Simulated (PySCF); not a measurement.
**One shape, several levels: GeHCl2OF (SMILES [OH][Ge]([F])([Cl])[Cl])**

Wanted: a comparison of 4 runs (TPSS/STO-3G, PBE/pcseg-1, SVWN5/aug-cc-pVDZ, PBE0/def2-SVPD) of GeHCl2OF. The job is set up through a Python script.

The calculation is run with PySCF 2.14.0.

1 further run of the same task is left out (set aside as unsound or not needed).

### Step 1. The system as given

GeHCl2OF: 6 atoms, total charge 0, spin state singlet. As SMILES, `[OH][Ge]([F])([Cl])[Cl]`. Geometry: relaxed at PBE0-D4/def2-TZVP. This is one conformer, not always the lowest.

Bond lengths: O1–Ge2 1.741 Å, Ge2–F3 1.716 Å, Ge2–Cl4 2.116 Å, Ge2–Cl5 2.100 Å, O1–H6 0.962 Å. Angles: O1–Ge2–F3 109.6°, O1–Ge2–Cl4 112.3°, O1–Ge2–Cl5 108.0°, F3–Ge2–Cl4 106.2°, F3–Ge2–Cl5 108.4°, Cl4–Ge2–Cl5 112.3°, Ge2–O1–H6 113.0°.

### Step 2. Energy and gradient at TPSS/STO-3G (run 1)

Input file job.py:

```python
# [OH][Ge]([F])([Cl])[Cl]
import pyscf.grad
from pyscf import gto, dft

mol = gto.M(
    atom='''
O     -1.162937     0.928989     2.251420
Ge     0.373221     0.063495    -0.525344
F      3.252975    -1.244196     0.187272
Cl    -1.642172    -2.721773    -2.566248
Cl     0.985492     3.350673    -2.660923
H     -1.727021    -0.498132     3.226707
''',
    verbose=4,
    unit='bohr',
    charge=0,
    basis='sto-3g',
    max_memory=1860,
)

mf = dft.RKS(mol)
mf.xc = 'tpss'
mf.conv_tol = 1e-10
mf.grids.level = 5
mf.kernel()
if not mf.converged:
    mf = mf.newton().run(mf.mo_coeff, mf.mo_occ)

energy = mf.e_tot
print('E = %.10f Eh' % energy)
grad = mf.Gradients().kernel()
dip = mf.dip_moment()
pop, q = mf.mulliken_pop()
```

Launch:

```
OMP_NUM_THREADS=1 python job.py
```

Log:

```text
PySCF version 2.14.0

[... 77 lines left out ...]
converged SCF energy = -3136.73909158934
[... 14 lines left out ...]
Dipole moment(X, Y, Z, Debye):  0.24221, -1.03692,  2.62205
[... 54 lines left out ...]
charge of    5H =      0.21456
```

Run time: 27 s. Hardware: 1 thread of Intel Xeon at 2.70GHz, shared host; peak memory 0.5 GiB.

### Step 3. Energy and forces at PBE/pcseg-1 (run 2)

Input file calc.py:

```python
# [OH][Ge]([F])([Cl])[Cl]
from pyscf import gto, dft

molecule = gto.Mole()
molecule.atom = '''
O     -1.162937     0.928989     2.251420
Ge     0.373221     0.063495    -0.525344
F      3.252975    -1.244196     0.187272
Cl    -1.642172    -2.721773    -2.566248
Cl     0.985492     3.350673    -2.660923
H     -1.727021    -0.498132     3.226707
'''
molecule.max_memory = 1860
molecule.unit = 'bohr'
molecule.verbose = 4
molecule.basis = 'pcseg-1'
molecule.build()

mf = dft.RKS(molecule, xc='pbe')
mf.grids.level = 5
mf.conv_tol = 1e-10
mf.kernel()
if not mf.converged:
    mf = mf.newton().run(mf.mo_coeff, mf.mo_occ)

etot = mf.e_tot
print('Final energy', etot)
grad = mf.nuc_grad_method().kernel()
dip = mf.dip_moment()
pop, q = mf.mulliken_pop()
```

Launch:

```
OMP_NUM_THREADS=1 python calc.py
```

Log:

```text
PySCF version 2.14.0

[... 81 lines left out ...]
converged SCF energy = -3172.05989189799
Final energy -3172.059891897986
[... 13 lines left out ...]
Dipole moment(X, Y, Z, Debye): -1.22559, -0.67513,  0.89106
[... 103 lines left out ...]
charge of    5H =      0.24217
```

Run time: 79 s. Hardware: 1 thread of Intel Xeon at 2.70GHz, shared host; peak memory 0.94 GiB.

Run 3 isn't shown in full; the table further down has it.

### Step 4. Energy and gradient at PBE0/def2-SVPD (run 4)

Input file input.py:

```python
from pyscf import gto, dft

mol = gto.Mole()
mol.atom = '''
O       -0.615400       0.491600       1.191400
Ge       0.197500       0.033600      -0.278000
F        1.721400      -0.658400       0.099100
Cl      -0.869000      -1.440300      -1.358000
Cl       0.521500       1.773100      -1.408100
H       -0.913900      -0.263600       1.707500
'''
mol.spin = 0
mol.verbose = 3
mol.basis = 'def2-svpd'
mol.max_memory = 1860
mol.charge = 0
mol.build()

mf = dft.RKS(mol, xc='pbe0')
mf.conv_tol = 1e-10
mf.grids.level = 5
mf.kernel()
if not mf.converged:
    mf = mf.newton().run(mf.mo_coeff, mf.mo_occ)

energy = mf.e_tot
print(f'total energy: {energy:.8f} hartree')
grad = mf.nuc_grad_method().kernel()
dip = mf.dip_moment()
pop, q = mf.mulliken_pop()
```

Launch:

```
OMP_NUM_THREADS=1 python input.py
```

Log:

```text
converged SCF energy = -3171.82854823202
total energy: -3171.82854823 hartree
[... 9 lines left out ...]
Dipole moment(X, Y, Z, Debye): -1.27685, -0.63373,  0.66402
[... 153 lines left out ...]
charge of    5H =      0.18904
```

It took 86 s on 1 thread of Intel Xeon at 2.70GHz, shared host; peak memory 1.7 GiB.

### Step 5. The series

```tsv
run	level	energy (Eh)	dipole moment (D)	HOMO energy (eV)	LUMO energy (eV)	wall time
1	TPSS/STO-3G	-3136.739092	2.83	-3.70	1.15	27 s
2	PBE/pcseg-1	-3172.059892	1.66	-8.32	-2.66	79 s
3	SVWN5/aug-cc-pVDZ	-3165.957299	1.54	-8.47	-3.03	70 s
4	PBE0/def2-SVPD	-3171.828548	1.57	-9.93	-1.76	86 s
```

### Step 6. What came out

| quantity | value |
| --- | --- |
| run 4: total energy | -3171.82855 Eh |
| run 4: dipole moment | 1.57 D |
| run 4: HOMO energy | -9.93 eV |
| run 4: LUMO energy | -1.76 eV |
| run 4: HOMO–LUMO gap | 8.17 eV |
| run 4: largest force on an atom | 0.443 eV/Å |

**Reading.** The dipole moment (its size) runs from 1.54 D (SVWN5/aug-cc-pVDZ) to 2.83 D (TPSS/STO-3G). The two ends differ in method and basis. The HOMO–LUMO gap runs from 4.85 eV (TPSS/STO-3G) to 8.17 eV (PBE0/def2-SVPD). Totals of different functionals can't be ranked against each other. In run 1 the basis is minimal, so the values are rough. All runs together took 4.4 min, the longest 86 s.
